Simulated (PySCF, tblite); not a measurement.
# C₅H₁₄AlNSi₂: geometry, infrared bands and NMR shifts

What infrared bands and NMR shifts should C₅H₁₄AlNSi₂ (`C#[C][AlH][N]([SiH2][SiH3])C(C)C`) show?

The runs use tblite 0.8.0 and PySCF 2.14.0, with density-fitted response routines of our own; the level of theory stands in each step. All values are computed, except where a source is named. Atoms are numbered from 0 throughout.

## (1) The molecule as given

23 atoms, charge 0, multiplicity 1; geometry from: force field or distance geometry start.

Bonds of the start (Å): C0–C1 1.20, C1–Al2 1.94, Al2–N3 1.92, N3–Si4 1.82, Si4–Si5 2.24, N3–C6 1.48, C6–C7 1.52, C6–C8 1.54, C0–H9 1.06, Al2–H10 1.60, Si4–H11 1.47, Si4–H12 1.47, Si5–H13 1.48, Si5–H14 1.46, Si5–H15 1.46, C6–H16 1.12, C7–H17 1.11, C7–H18 1.12, C7–H19 1.11, C8–H20 1.12, C8–H21 1.11, C8–H22 1.11.

## (2) Optimising the geometry with GFN2-xTB

Job settings and geometry (Å):

```
{"job": {"kind": "relax", "xc": "GFN2-xTB", "basis": "xTB"}, "charge": 0, "multiplicity": 1}
C      0.230700     3.833900    -0.161000
C      0.202800     2.760900    -0.703200
Al     0.192200     1.008300    -1.538600
N      0.028300    -0.583500    -0.469100
Si     1.435200    -0.675500     0.675200
Si     3.279900    -1.238100    -0.458200
C     -1.257700    -0.841700     0.223000
C     -2.329700    -1.227100    -0.788300
C     -1.733200     0.325700     1.105700
H      0.230500     4.784200     0.313100
H      0.399300     0.886400    -3.119500
H      1.193800    -1.701600     1.697100
H      1.629300     0.625400     1.342000
H      4.422100    -1.322500     0.474900
H      3.077300    -2.531900    -1.103000
H      3.559700    -0.216400    -1.465600
H     -1.141800    -1.727200     0.895500
H     -2.585100    -0.381900    -1.455800
H     -3.261900    -1.548600    -0.261600
H     -1.973200    -2.076100    -1.411200
H     -2.044900     1.205900     0.491000
H     -0.945800     0.648800     1.813200
H     -2.612700     0.019500     1.715300
```

The run is started by

```sh
OMP_NUM_THREADS=1 python probes_run.py task.json out
```

This one command runs all jobs of the session in turn.

The program printed:

```text
step      E/eV     max force
  0    -686.74347    1.532
  1    -686.85732    2.327
  2    -686.90751    2.142
  3    -686.98050    0.603
  4    -687.01222    0.543
  5    -687.05021    0.562
  6    -687.07615    0.497
  7    -687.10544    0.428
  8    -687.11927    0.285
  9    -687.13015    0.248
 10    -687.14383    0.350
 11    -687.15971    0.327
 12    -687.17140    0.238
 13    -687.17757    0.158
 14    -687.18137    0.126
 15    -687.18612    0.159
 16    -687.19299    0.182
 17    -687.20071    0.221
 18    -687.20750    0.205
 19    -687.21337    0.156
 20    -687.21975    0.192
 21    -687.22774    0.213
 22    -687.23770    0.288
 23    -687.24887    0.274
 24    -687.25956    0.195
 25    -687.26760    0.196
 26    -687.27382    0.199
 27    -687.27961    0.181
 28    -687.28454    0.148
 29    -687.28918    0.165
 30    -687.29448    0.172
 31    -687.30006    0.181
 32    -687.30458    0.146
 33    -687.30763    0.100
 34    -687.31000    0.101
 35    -687.31267    0.111
 36    -687.31590    0.148
 37    -687.31910    0.123
 38    -687.32191    0.100
 39    -687.32446    0.124
 40    -687.32699    0.138
 41    -687.32970    0.134
 42    -687.33217    0.118
 43    -687.33412    0.112
 44    -687.33619    0.124
 45    -687.33910    0.144
 46    -687.34330    0.195
 47    -687.34840    0.163
 48    -687.35217    0.118
 49    -687.35480    0.109
 50    -687.35741    0.151
 51    -687.36068    0.153
 52    -687.36441    0.155
 53    -687.36838    0.146
 54    -687.37260    0.127
 55    -687.37684    0.144
 56    -687.38072    0.157
 57    -687.38367    0.122
 58    -687.38613    0.090
 59    -687.38838    0.113
 60    -687.39143    0.139
 61    -687.39520    0.142
 62    -687.39835    0.107
 63    -687.40052    0.096
 64    -687.40221    0.100
 65    -687.40407    0.095
 66    -687.40661    0.116
 67    -687.40960    0.141
 68    -687.41280    0.139
 69    -687.41594    0.126
 70    -687.41908    0.148
 71    -687.42189    0.122
 72    -687.42465    0.138
 73    -687.42694    0.111
 74    -687.42908    0.121
 75    -687.43085    0.099
 76    -687.43251    0.089
 77    -687.43401    0.073
 78    -687.43558    0.077
 79    -687.43731    0.096
 80    -687.43918    0.114
 81    -687.44111    0.117
 82    -687.44327    0.102
 83    -687.44605    0.123
 84    -687.45027    0.202
 85    -687.45598    0.196
 86    -687.46171    0.178
 87    -687.46475    0.102
 88    -687.46656    0.111
 89    -687.46825    0.093
 90    -687.47190    0.141
 91    -687.47650    0.173
 92    -687.48153    0.218
 93    -687.48548    0.198
 94    -687.48826    0.140
 95    -687.49044    0.144
 96    -687.49309    0.188
 97    -687.49768    0.175
 98    -687.50139    0.163
 99    -687.50474    0.147
100    -687.50733    0.129
101    -687.50889    0.117
102    -687.50969    0.073
103    -687.51033    0.055
104    -687.51105    0.058
105    -687.51160    0.066
106    -687.51219    0.058
107    -687.51277    0.053
108    -687.51329    0.068
109    -687.51376    0.055
110    -687.51422    0.048
111    -687.51468    0.047
112    -687.51510    0.042
113    -687.51550    0.038
114    -687.51584    0.035
115    -687.51618    0.039
116    -687.51650    0.034
117    -687.51676    0.033
118    -687.51694    0.024
119    -687.51708    0.023
120    -687.51723    0.029
121    -687.51741    0.029
122    -687.51761    0.030
123    -687.51782    0.031
124    -687.51801    0.031
125    -687.51818    0.031
126    -687.51833    0.026
127    -687.51848    0.025
128    -687.51863    0.027
129    -687.51883    0.031
130    -687.51906    0.039
131    -687.51931    0.038
132    -687.51958    0.040
133    -687.51990    0.041
134    -687.52027    0.033
135    -687.52060    0.030
136    -687.52084    0.031
137    -687.52106    0.032
138    -687.52132    0.036
139    -687.52165    0.035
140    -687.52201    0.050
141    -687.52228    0.045
142    -687.52247    0.032
143    -687.52265    0.032
144    -687.52286    0.050
145    -687.52313    0.066
146    -687.52346    0.063
147    -687.52379    0.040
148    -687.52409    0.044
149    -687.52434    0.036
150    -687.52454    0.029
151    -687.52471    0.024
152    -687.52487    0.030
153    -687.52504    0.033
154    -687.52520    0.027
155    -687.52535    0.028
156    -687.52547    0.025
157    -687.52557    0.024
158    -687.52565    0.021
159    -687.52572    0.015
160    -687.52577    0.019
161    -687.52582    0.016
162    -687.52587    0.019
163    -687.52591    0.017
164    -687.52595    0.013
165    -687.52600    0.013
166    -687.52606    0.018
167    -687.52615    0.024
168    -687.52624    0.023
169    -687.52633    0.024
170    -687.52642    0.022
171    -687.52652    0.021
172    -687.52660    0.024
173    -687.52666    0.018
174    -687.52671    0.018
175    -687.52675    0.017
176    -687.52679    0.015
177    -687.52681    0.010
178    -687.52683    0.011
179    -687.52685    0.012
180    -687.52687    0.016
181    -687.52689    0.011
182    -687.52691    0.009
```

Hardware: 1 thread of Arm Neoverse V2, shared host.

The steps of the relaxation: (not every step is listed)

| step | energy from step 0 (eV) | largest force (eV/Å) |
| --- | --- | --- |
| 0 | 0.0000 | 1.5317 |
| 1 | -0.1138 | 2.3268 |
| 2 | -0.1640 | 2.1423 |
| 3 | -0.2370 | 0.6027 |
| 4 | -0.2687 | 0.5428 |
| 5 | -0.3067 | 0.5618 |
| 6 | -0.3327 | 0.4971 |
| 7 | -0.3620 | 0.4283 |
| 8 | -0.3758 | 0.2851 |
| 24 | -0.5161 | 0.1948 |
| 40 | -0.5835 | 0.1383 |
| 56 | -0.6372 | 0.1570 |
| 72 | -0.6812 | 0.1376 |
| 88 | -0.7231 | 0.1113 |
| 104 | -0.7676 | 0.0578 |
| 120 | -0.7738 | 0.0289 |
| 136 | -0.7774 | 0.0311 |
| 152 | -0.7814 | 0.0299 |
| 168 | -0.7828 | 0.0235 |
| 177 | -0.7833 | 0.0101 |
| 178 | -0.7834 | 0.0112 |
| 179 | -0.7834 | 0.0124 |
| 180 | -0.7834 | 0.0164 |
| 181 | -0.7834 | 0.0109 |
| 182 | -0.7834 | 0.0092 |

Close pairs (by a distance rule), those that changed most:

| bond | before (Å) | after (Å) | change (Å) |
| --- | --- | --- | --- |
| Al2–N3 | 1.925 | 1.831 | -0.094 |
| N3–Si4 | 1.816 | 1.729 | -0.087 |
| Si4–Si5 | 2.237 | 2.300 | +0.063 |
| Al2–H10 | 1.599 | 1.542 | -0.057 |
| Si5–H15 | 1.462 | 1.507 | +0.046 |
| C7–H18 | 1.118 | 1.088 | -0.030 |
| C8–H20 | 1.118 | 1.090 | -0.028 |
| N3–C6 | 1.483 | 1.457 | -0.026 |

The next job starts from the end point, and lists it.

## (3) Harmonic vibrations with GFN2-xTB

Job settings and geometry (Å):

```
{"job": {"kind": "ir", "xc": "GFN2-xTB", "basis": "xTB"}, "charge": 0, "multiplicity": 1}
C      0.148980     3.613524    -1.178428
C      0.232261     2.409580    -1.287045
Al     0.342058     0.468873    -1.462393
N      0.087277    -0.615159    -0.009219
Si     1.348690    -1.395997     0.878473
Si     3.174366    -0.696386    -0.332515
C     -1.294007    -0.767857     0.428709
C     -2.200841    -0.609632    -0.783556
C     -1.643884     0.276116     1.486839
H      0.080535     4.663891    -1.094309
H      0.314927    -0.229267    -2.836779
H      1.097524    -2.850494     0.914081
H      1.369050    -0.992437     2.300139
H      4.204250     0.017281     0.425759
H      3.887119    -1.722673    -1.095595
H      2.684594     0.299012    -1.353102
H     -1.437431    -1.769718     0.858567
H     -2.020605     0.378345    -1.225028
H     -3.252364    -0.690715    -0.517390
H     -1.958486    -1.364271    -1.531155
H     -1.483763     1.270109     1.069971
H     -1.003296     0.156224     2.356394
H     -2.681705     0.178634     1.798458
```

The program printed:

```text
mode    cm-1     km/mol
  1      32.1      0.03
  2      43.8      0.03
  3      51.9      0.19
  4      64.3      0.20
  5      96.6      2.49
  6     120.8      6.09
  7     133.4      0.19
  8     155.3      0.60
  9     184.8     22.59
 10     203.9     20.36
 11     224.3      2.49
 12     243.6     10.77
 13     270.8      2.86
 14     326.5    116.56
 15     373.3     41.46
 16     380.8    124.75
 17     407.0      9.01
 18     452.3      2.91
 19     466.6      9.14
 20     482.7     81.66
 21     489.4      3.40
 22     512.7     20.22
 23     556.4     23.56
 24     572.2     37.65
 25     647.3    286.40
 26     682.2     23.01
 27     687.2    121.65
 28     710.0    693.67
 29     792.8    444.18
 30     802.9     58.71
 31     822.7    135.95
 32     847.9    174.18
 33     890.2     58.76
 34     920.3     86.76
 35     936.4      1.60
 36     970.6     12.45
 37    1042.6    109.55
 38    1138.7      9.03
 39    1150.8     68.38
 40    1174.9     79.87
 41    1315.5     35.00
 42    1317.7      9.55
 43    1379.7      9.00
 44    1399.0      8.30
 45    1455.8      0.68
 46    1464.0      2.21
 47    1482.7      1.91
 48    1494.3      1.99
 49    1790.0    273.40
 50    1855.1    680.83
 51    2096.2    375.35
 52    2126.7     53.13
 53    2138.1    219.84
 54    2243.4    455.47
 55    2247.8    231.88
 56    2864.7     59.43
 57    2903.4     98.62
 58    2997.5     23.95
 59    3006.3     30.91
 60    3017.6      4.63
 61    3023.6     84.41
 62    3043.5     29.20
 63    3309.6     13.50
```

Which atoms move in the most intense modes:

| cm⁻¹ | km/mol | atoms |
| --- | --- | --- |
| 647 | 286.4 | H10 37 %, Al2 25 % |
| 710 | 693.7 | H12 19 %, H11 18 %, Si4 13 %, H10 13 % |
| 793 | 444.2 | H15 28 %, H14 26 %, H13 19 % |
| 1790 | 273.4 | H10 96 % |
| 1855 | 680.8 | H15 96 % |
| 2096 | 375.4 | H12 66 %, H11 30 % |
| 2243 | 455.5 | H13 79 %, H14 16 % |
| 2248 | 231.9 | H14 80 %, H13 17 % |

## (4) Shielding tensors: PBE0/pcSseg-1

Settings changed since step 3:

```diff
@@ -1,2 +1,2 @@
-{"job": {"kind": "ir", "xc": "GFN2-xTB", "basis": "xTB"}, "charge": 0, "multiplicity": 1}
+{"job": {"kind": "nmr", "xc": "PBE0", "basis": "pcSseg-1"}, "charge": 0, "multiplicity": 1}
 C      0.148980     3.613524    -1.178428
```

Level: GIAO PBE0/pcSseg-1 NMR shielding, non-relativistic, gas phase.

The program printed:

```text
coarse grid: 20048 points
cycle   1  E = -1074.2099664209  dE =  6.438e-01  |g| = 6.403e-01  |ddm| = 4.337e+00
cycle   2  E = -1074.1022866888  dE =  1.077e-01  |g| = 9.243e-01  |ddm| = 1.684e+00
cycle   3  E = -1074.3035247797  dE = -2.012e-01  |g| = 1.881e-01  |ddm| = 1.164e+00
cycle   4  E = -1074.3115692377  dE = -8.044e-03  |g| = 4.989e-02  |ddm| = 2.039e-01
cycle   5  E = -1074.3118725609  dE = -3.033e-04  |g| = 3.808e-02  |ddm| = 6.220e-02
cycle   6  E = -1074.3122320401  dE = -3.595e-04  |g| = 5.078e-03  |ddm| = 2.857e-02
cycle   7  E = -1074.3122382191  dE = -6.179e-06  |g| = 1.170e-03  |ddm| = 5.998e-03
final grid: 177984 points
cycle   8  E = -1074.3634845831  dE = -4.186e-05  |g| = 9.142e-03  |ddm| = 3.694e-02
cycle   9  E = -1074.3634694451  dE =  1.514e-05  |g| = 1.203e-02  |ddm| = 2.113e-02
cycle  10  E = -1074.3635053921  dE = -3.595e-05  |g| = 1.800e-03  |ddm| = 1.301e-02
cycle  11  E = -1074.3635060908  dE = -6.986e-07  |g| = 4.137e-04  |ddm| = 1.868e-03
cycle  12  E = -1074.3635061197  dE = -2.896e-08  |g| = 2.244e-04  |ddm| = 4.515e-04
cycle  13  E = -1074.3635061319  dE = -1.213e-08  |g| = 5.776e-05  |ddm| = 1.788e-04
cycle  14  E = -1074.3635061326  dE = -7.653e-10  |g| = 1.594e-05  |ddm| = 6.283e-05
converged SCF energy = -1074.3635061326

GIAO shielding tensors (ppm)
atom      isotropic    diamagn.    paramagn.     s11        s22        s33       span
  0 C       82.132     261.530    -179.398     -7.478      1.130    252.743    260.221
  1 C       86.553     255.517    -168.964    -14.754    -10.087    284.502    299.256
  2 Al     406.853     798.816    -391.963    380.409    400.320    439.830     59.421
  3 N      211.474     331.900    -120.425    176.307    194.530    263.587     87.281
  4 Si     411.523     881.936    -470.413    354.407    389.503    490.658    136.251
  5 Si     450.963     881.167    -430.204    426.232    451.561    475.098     48.865
  6 C      130.498     240.963    -110.465    111.606    119.663    160.224     48.618
  7 C      153.305     252.820     -99.515    139.465    141.550    178.899     39.434
  8 C      159.511     248.995     -89.484    138.314    156.954    183.265     44.951
  9 H       29.823      33.236      -3.413     24.562     24.676     40.232     15.670
 10 H       27.092      30.169      -3.078     24.129     24.525     32.621      8.492
 11 H       26.687      29.853      -3.167     23.245     24.420     32.396      9.150
 12 H       26.532      30.405      -3.873     22.700     25.028     31.867      9.167
 13 H       27.842      29.432      -1.590     24.777     25.206     33.543      8.766
 14 H       27.806      29.209      -1.403     24.738     24.984     33.695      8.957
 15 H       28.627      30.868      -2.241     24.449     29.065     32.367      7.918
 16 H       28.727      31.813      -3.087     25.478     27.577     33.125      7.647
 17 H       30.968      32.394      -1.426     27.403     31.276     34.225      6.822
 18 H       29.969      29.798       0.171     25.814     27.111     36.982     11.169
 19 H       29.592      31.144      -1.553     26.150     27.619     35.006      8.855
 20 H       30.285      32.043      -1.758     26.532     30.014     34.309      7.777
 21 H       29.846      31.614      -1.768     25.420     29.070     35.048      9.628
 22 H       30.708      30.398       0.310     26.452     27.783     37.890     11.438
```

It took 65 s on 1 thread of Arm Neoverse V2, shared host; peak memory 1.1 GiB.

The references, computed at this level on geometries of the same kind, shield at (ppm): 1H TMS 31.72, 13C TMS 186.9, 29Si TMS 349.2, 15N NH3 267.7, 27Al AlH4- 490.0. Their shielding less the atom's gives the shift. The references are single molecules in the gas phase, so shifts against H2O, NH3, PH3, H3PO4 or CFCl3 are not on the usual liquid scales and can be off by tens of ppm. Shifts against hydride references such as AlH4− lie on their own scale. Atoms listed in one row are averaged.

| atoms | environment | σ (ppm) | δ (ppm) |
| --- | --- | --- | --- |
| C0 | terminal alkyne carbon | 82.1 | 104.8 |
| C1 | alkyne carbon | 86.6 | 100.4 |
| C6 | sp3 CH bonded to N | 130.5 | 56.4 |
| C7, C8 | methyl carbon | 156.4 | 30.5 |
| H11, H12 | hydrogen on a silicon bonded to N, Si | 26.61 | 5.11 |
| H10 | hydrogen on an aluminium bonded to C, N | 27.09 | 4.63 |
| H13, H14, H15 | hydrogen on a silicon bonded to Si | 28.09 | 3.63 |
| H16 | hydrogen on an sp3 CH bonded to N | 28.73 | 2.99 |
| H9 | hydrogen on a terminal alkyne carbon | 29.82 | 1.89 |
| H17, H18, H19, H20, H21, H22 | hydrogen on a methyl carbon | 30.23 | 1.49 |
| Al2 | aluminium bonded to C, N, H | 406.9 | 83.1 |
| N3 | nitrogen bonded to C, Al, Si | 211.5 | 56.3 |
| Si4 | silicon bonded to N, Si, 2 H | 411.5 | -62.4 |
| Si5 | silicon bonded to Si, 3 H | 451.0 | -101.8 |

The run also stored atomic charges by several schemes (e):

| atoms | Mulliken | IAO | Hirshfeld | ESP fit |
| --- | --- | --- | --- | --- |
| C0 | -0.17 | -0.19 | -0.10 | -0.32 |
| C1 | -0.21 | -0.38 | -0.22 | -0.30 |
| Al2 | 0.92 | 0.85 | 0.47 | 0.74 |
| N3 | -0.97 | -0.81 | -0.32 | -0.79 |
| Si4 | 0.53 | 0.61 | 0.27 | 0.50 |
| Si5 | 0.12 | 0.31 | 0.24 | 0.17 |
| C6 | -0.11 | 0.02 | 0.02 | 0.61 |
| C7, C8 | -0.23 | -0.41 | -0.12 | -0.65 |

Mayer bond orders: C0–C1 2.47, C1–Al2 0.86, Al2–N3 0.80, N3–Si4 0.99, Si4–Si5 0.91, N3–C6 0.90, C6–C7 1.04, C6–C8 1.02.

## (5) Summary of results

| quantity | value |
| --- | --- |
| strongest single infrared mode (GFN2-xTB) | 710 cm⁻¹, 694 km/mol |
| zero-point energy (GFN2-xTB) | 101.5 kcal/mol |
| 13C shifts against TMS (PBE0/pcSseg-1, means over atoms taken as alike) | 104.8, 100.4, 56.4, 30.5 ppm |
| 1H shifts against TMS (PBE0/pcSseg-1, means over atoms taken as alike) | 5.11, 4.63, 3.63, 2.99, 1.89, 1.49 ppm |
| 27Al shifts against AlH4- (PBE0/pcSseg-1) | 83.1 ppm |
| 15N shifts against NH3 (PBE0/pcSseg-1) | 56.3 ppm |
| 29Si shifts against TMS (PBE0/pcSseg-1) | -62.4, -101.8 ppm |

What this shows: Relaxing lowered the energy by 0.783 eV in 182 steps; the close pair that moved most is Al2–N3, from 1.925 to 1.831 Å. No mode is imaginary among the 63: a minimum at this level. The strongest single mode, at 710 cm⁻¹, is spread over several atoms, H12, H11, Si4, H10 among them. GFN2-xTB is a fitted tight-binding method: band positions and strengths are rough. Its intensities can rank the bands wrongly. At PBE0/pcSseg-1: The widest tensor belongs to C1: span 299 ppm, with a paramagnetic part of -169 ppm.
